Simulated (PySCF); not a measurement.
# FeBr4−: ligand-field states, spin distribution, part 3 of 3

PySCF 2.14.0. Atoms count from 0.

## (8) Ligand-field states: state-averaged CASSCF (basis x2c-TZVPall) in dichloromethane

What the job is given:

```
{"job": {"kind": "lf", "basis": "x2c-TZVPall", "nevpt": true, "solvent": "dichloromethane"}, "charge": -1, "metal": "Fe", "open_shell": "d5"}
Fe     0.000000     0.000000     0.000000
Br     1.360361     1.360361     1.360361
Br     1.360361    -1.360361    -1.360361
Br    -1.360361    -1.360361     1.360361
Br    -1.360361     1.360361    -1.360361
```

Method: state-averaged CASSCF of the metal d shell, SC-NEVPT2 on the averaged canonical orbitals, state-interaction spin-orbit coupling.

Standard output:

```text
basis functions 240, electrons 167, active (5e, 5o)
stage 1: DIIS on the effective Fock matrix, level shift 0.30
cycle   1  E = -11679.9500085426  dE = -1.168e+04  max|g| = 3.252e+00
cycle   2  E = -11686.0767416909  dE = -6.127e+00  max|g| = 1.961e+00
cycle   3  E = -11688.3332154876  dE = -2.256e+00  max|g| = 1.639e+00
cycle   4  E = -11688.5478866965  dE = -2.147e-01  max|g| = 5.350e-01
cycle   5  E = -11689.2243192662  dE = -6.764e-01  max|g| = 2.370e-01
cycle   6  E = -11687.9524125820  dE =  1.272e+00  max|g| = 1.218e+00
cycle   7  E = -11685.8527716279  dE =  2.100e+00  max|g| = 1.723e+00
cycle   8  E = -11684.7486503441  dE =  1.104e+00  max|g| = 1.819e+00
cycle   9  E = -11684.0429524566  dE =  7.057e-01  max|g| = 2.044e+00
cycle  10  E = -11683.7145592375  dE =  3.284e-01  max|g| = 2.297e+00
cycle  11  E = -11683.5493808852  dE =  1.652e-01  max|g| = 2.442e+00
cycle  12  E = -11683.4173467403  dE =  1.320e-01  max|g| = 2.460e+00
cycle  13  E = -11683.3041289232  dE =  1.132e-01  max|g| = 2.380e+00
cycle  14  E = -11683.4255277252  dE = -1.214e-01  max|g| = 2.342e+00
cycle  15  E = -11683.6592549916  dE = -2.337e-01  max|g| = 2.436e+00
stage 2: quasi-Newton rotations from the point of smallest gradient
cycle  18  E = -11689.2719498095  dE = -4.763e-02  max|g| = 5.982e-02
cycle  19  E = -11689.2926033100  dE = -2.065e-02  max|g| = 6.103e-02
cycle  20  E = -11689.2946928683  dE = -2.090e-03  max|g| = 1.244e-02
cycle  21  E = -11689.2948911464  dE = -1.983e-04  max|g| = 2.432e-03
cycle  22  E = -11689.2949065838  dE = -1.544e-05  max|g| = 6.236e-04
cycle  23  E = -11689.2949079066  dE = -1.323e-06  max|g| = 1.636e-04
cycle  24  E = -11689.2949080382  dE = -1.316e-07  max|g| = 3.319e-05
cycle  25  E = -11689.2949080464  dE = -8.216e-09  max|g| = 1.734e-05
cycle  26  E = -11689.2949080473  dE = -8.713e-10  max|g| = 2.933e-06
converged average energy = -11689.2949080473

 mult deg   label        CASSCF/cm-1   NEVPT2/cm-1
   6   1   6A1                 0.0           0.0
   4   3   4T1             28167.1       21832.4
   4   3   4T2             29462.5       25942.2
   4   2   4E              30514.1       27743.1
   4   1   4A1             30593.0       28089.1
   4   3   4T2             36536.6       30173.5
   2   3   2T2             40124.0       30330.3
   4   2   4E              38497.2       33728.1
   2   1   2A2             40899.6       34636.7
   4   3   4T1             37698.0       35704.3
   2   3   2T1             41898.0       36149.1
   2   3   2T2             42024.1       37088.7
   2   2   2E              42461.1       38286.8
   2   3   2T2             46482.7       39902.5
   2   2   2E              47518.9       39926.1
   2   1   2A1             43581.5       40795.9
   2   3   2T1             49497.0       42166.5
   4   3   4T1             50158.6       43140.3
   2   3   2T2             51337.1       45270.0
   4   1   4A2             53418.5       46366.2
   2   3   2T1             52828.1       47092.1
   2   1   2A1             54424.2       47162.3
   4   3   4T2             52855.5       47400.4
   2   1   2A2             51432.4       47527.9
   2   2   2E              53855.7       48079.8
   2   3   2T1             54533.9       49618.9
   2   3   2T2             58004.8       50358.7
   2   3   2T2             55928.8       51051.0
   2   2   2E              56225.9       51325.5
   2   3   2T1             56648.7       52391.7
   2   3   2T1             59628.2       52484.2
   2   1   2A2             60068.5       53403.3
   2   1   2A1             65022.2       54914.4
   2   3   2T2             60034.2       57783.6
   2   2   2E              72467.6       61784.2
   2   3   2T2             73156.8       63133.9
   2   2   2E              80083.4       67996.6
   2   3   2T1             80012.3       68590.5
   2   1   2A1             80481.0       69946.3
   2   3   2T2             80776.4       70061.4
   2   3   2T1             97850.0       81147.0
   2   2   2E             105133.2       86766.4
   2   3   2T2            106549.0       88641.1

spin-orbit levels / cm-1
      0.01  x6  6A1 1.00
  21791.49  x2  4T1 1.00
  21808.71  x4  4T1 1.00
  21841.45  x4  4T1 1.00
  21870.45  x2  4T1 1.00
  25880.55  x4  4T2 1.00
  25883.08  x2  4T2 1.00
  25975.69  x4  4T2 1.00
  26025.49  x2  4T2 1.00
  27734.62  x2  4E 1.00
  27739.80  x4  4E 1.00
  27745.41  x2  4E 1.00
  28087.10  x4  4A1 1.00
  29958.78  x2  4T2 0.97
  30012.71  x4  4T2 0.77 2T2 0.23
  30268.29  x4  4T2 0.99
  30291.01  x2  4T2 1.00
  30332.87  x4  2T2 0.77 4T2 0.23
  30524.61  x2  2T2 0.97
```

Run time: 58 s. Hardware: 1 thread of Arm Neoverse V2, shared host; peak memory 0.87 GiB.

In short:

| quantity | value |
| --- | --- |
| spin-orbit constant ζ | 335 cm⁻¹ |

Powder susceptibility:

| T (K) | χT (cm³ K/mol) | μ(eff) |
| --- | --- | --- |
| 2 | 4.385 | 5.92 |
| 20 | 4.385 | 5.92 |
| 100 | 4.385 | 5.92 |
| 300 | 4.385 | 5.92 |

## (9) Ligand-field states: state-averaged CASSCF (avg hs) in dichloromethane

What the job is given:

```
{"job": {"kind": "lf", "basis": {"metal": "x2c-TZVPall", "ligand": "x2c-SVPall"}, "nevpt": true, "solvent": "dichloromethane", "avg": "hs"}, "charge": -1, "metal": "Fe", "open_shell": "d5"}
Fe     0.000000     0.000000     0.000000
Br     1.360361     1.360361     1.360361
Br     1.360361    -1.360361    -1.360361
Br    -1.360361    -1.360361     1.360361
Br    -1.360361     1.360361    -1.360361
```

Level: state-averaged CASSCF of the metal d shell, SC-NEVPT2 on the averaged canonical orbitals, state-interaction spin-orbit coupling.

Standard output:

```text
basis functions 176, electrons 167, active (5e, 5o)
stage 1: DIIS on the effective Fock matrix, level shift 0.30
cycle   1  E = -11680.5443669807  dE = -1.168e+04  max|g| = 3.211e+00
cycle   2  E = -11686.0144010491  dE = -5.470e+00  max|g| = 1.592e+00
cycle   3  E = -11687.5593536761  dE = -1.545e+00  max|g| = 8.364e-01
cycle   4  E = -11687.4583322484  dE =  1.010e-01  max|g| = 4.048e-01
cycle   5  E = -11687.5168631040  dE = -5.853e-02  max|g| = 2.466e-01
cycle   6  E = -11687.6532579802  dE = -1.364e-01  max|g| = 1.913e-01
cycle   7  E = -11687.5290115558  dE =  1.242e-01  max|g| = 2.330e-01
cycle   8  E = -11686.7306565563  dE =  7.984e-01  max|g| = 8.310e-01
cycle   9  E = -11684.6113405580  dE =  2.119e+00  max|g| = 1.475e+00
cycle  10  E = -11682.2695659591  dE =  2.342e+00  max|g| = 2.079e+00
cycle  11  E = -11681.6792554171  dE =  5.903e-01  max|g| = 2.136e+00
cycle  12  E = -11681.4629073507  dE =  2.163e-01  max|g| = 2.182e+00
cycle  13  E = -11681.5839397133  dE = -1.210e-01  max|g| = 2.176e+00
cycle  14  E = -11681.6027813553  dE = -1.884e-02  max|g| = 2.206e+00
cycle  15  E = -11681.6651829787  dE = -6.240e-02  max|g| = 2.201e+00
stage 2: quasi-Newton rotations from the point of smallest gradient
cycle  17  E = -11687.6898292134  dE = -3.657e-02  max|g| = 1.616e-01
cycle  18  E = -11687.7077313726  dE = -1.790e-02  max|g| = 5.329e-02
cycle  19  E = -11687.7091574901  dE = -1.426e-03  max|g| = 8.971e-03
cycle  20  E = -11687.7093371602  dE = -1.797e-04  max|g| = 1.723e-03
cycle  21  E = -11687.7093504403  dE = -1.328e-05  max|g| = 7.023e-04
cycle  22  E = -11687.7093522128  dE = -1.773e-06  max|g| = 1.659e-04
cycle  23  E = -11687.7093523612  dE = -1.484e-07  max|g| = 4.697e-05
cycle  24  E = -11687.7093523771  dE = -1.588e-08  max|g| = 2.460e-05
cycle  25  E = -11687.7093523788  dE = -1.681e-09  max|g| = 7.948e-06
converged average energy = -11687.7093523788

 mult deg   label        CASSCF/cm-1   NEVPT2/cm-1
   6   1   6A1                 0.0           0.0
   4   3   4T1             31471.7       25299.2
   4   3   4T2             32953.4       28293.2
   4   2   4E              33777.5       29650.4
   4   1   4A1             33787.6       29799.4
   4   3   4T2             40792.7       33198.2
   4   2   4E              42277.8       35648.2
   2   3   2T2             44813.2       36257.2
   4   3   4T1             41199.6       36549.4
   2   1   2A2             45893.4       39072.7
   2   3   2T1             46573.0       40245.2
   2   3   2T2             46895.7       40900.6
   2   2   2E              47351.2       41845.1
   2   3   2T2             51650.6       43263.7
   2   1   2A1             48159.9       43464.8
   2   2   2E              53120.4       43756.8
   4   3   4T1             55949.0       46021.1
   2   3   2T1             55075.1       46185.1
   2   3   2T2             56829.2       48501.0
   4   1   4A2             57978.4       48707.7
   4   3   4T2             57887.1       49267.9
   2   1   2A2             56706.2       49484.4
   2   3   2T1             58541.0       50229.5
   2   1   2A1             60427.5       50996.4
   2   2   2E              59428.5       51122.1
   2   3   2T1             60085.6       52615.7
   2   3   2T2             61512.2       53729.6
   2   2   2E              62016.1       54030.1
   2   3   2T1             62222.3       54465.9
   2   3   2T1             65919.0       55684.3
   2   3   2T2             63898.1       55928.3
   2   1   2A2             66200.9       56453.5
   2   3   2T2             65341.2       56826.4
   2   1   2A1             72028.2       58949.9
   2   2   2E              80271.7       66088.3
   2   3   2T2             80788.3       66944.2
   2   2   2E              88379.2       72669.0
   2   3   2T1             88524.8       73101.7
   2   3   2T2             89014.0       74085.1
   2   1   2A1             88972.8       74093.4
   2   3   2T1            108272.4       86716.5
   2   2   2E             116646.4       93040.2
   2   3   2T2            117500.4       94387.6

spin-orbit levels / cm-1
      0.00  x6  6A1 1.00
  25276.92  x2  4T1 1.00
  25283.31  x4  4T1 1.00
  25298.92  x4  4T1 1.00
  25303.26  x2  4T1 1.00
  28236.81  x4  4T2 1.00
  28237.07  x2  4T2 1.00
  28325.32  x4  4T2 1.00
  28368.48  x2  4T2 1.00
  29641.65  x2  4E 1.00
  29646.83  x4  4E 0.99
  29652.93  x2  4E 1.00
  29797.35  x4  4A1 0.99
  32971.64  x2  4T2 0.99
  33074.51  x4  4T2 0.98
  33264.63  x4  4T2 0.98
  33318.81  x2  4T2 0.99
  35409.91  x2  4E 0.83 4T1 0.16
  35513.76  x4  4E 0.88 4T1 0.11
```

Run time: 30 s. Hardware: 1 thread of Arm Neoverse V2, shared host; peak memory 0.67 GiB.

In short:

| quantity | value |
| --- | --- |
| spin-orbit constant ζ | 396 cm⁻¹ |

Powder susceptibility:

| T (K) | χT (cm³ K/mol) | μ(eff) |
| --- | --- | --- |
| 2 | 4.385 | 5.92 |
| 20 | 4.385 | 5.92 |
| 100 | 4.385 | 5.92 |
| 300 | 4.385 | 5.92 |

## (10) Ligand field across the series

From the NEVPT2 states (cm⁻¹; the spread is that of the fitted one-electron ligand-field levels):

| step | setting | ground state | next state | orbital spread | Racah B | ζ | μ(eff), 300 K |
| --- | --- | --- | --- | --- | --- | --- | --- |
| 3 | as given | 6A1 | 4T1 at 21823 | 5146 | 838 | 332 | 5.92 |
| 8 | basis x2c-TZVPall | 6A1 | 4T1 at 21832 | 5140 | 836 | 335 | 5.92 |
| 9 | avg hs | 6A1 | 4T1 at 25299 | 4198 | 886 | 396 | 5.92 |

## (11) What came out

This closing draws on all 3 parts.

```
                                                                quantity                               value
                                                             point group                                  Td
                                    rotational constants (main isotopes)                0.43, 0.43, 0.43 GHz
spin-orbit constant ζ (step 3, state-averaged CASSCF in dichloromethane)                            332 cm⁻¹
       ground multiplicity, μ(eff) at 300 K (step 3, 4 donors at 2.36 Å)                          6, 5.92 μB
       ground multiplicity, μ(eff) at 300 K (step 8, 4 donors at 2.36 Å)                          6, 5.92 μB
       ground multiplicity, μ(eff) at 300 K (step 9, 4 donors at 2.36 Å)                          6, 5.92 μB
                                                                    runs  4 failed, 0 ended on unsound input
```

What this shows: Over 3 steps the energy fell by 0.004 eV; of the close pairs, Fe0–Br4 changed most, 2.394 to 2.356 Å. In step 3, χT goes from 4.39 at 2 K to 4.39 cm³ K/mol at 300 K: nearly flat, so one level governs the whole range. The spread of the ligand-field levels runs from 4198 cm⁻¹ (avg hs) to 5146 cm⁻¹ (as given); μ(eff) at 300 K: 5.92 μB.
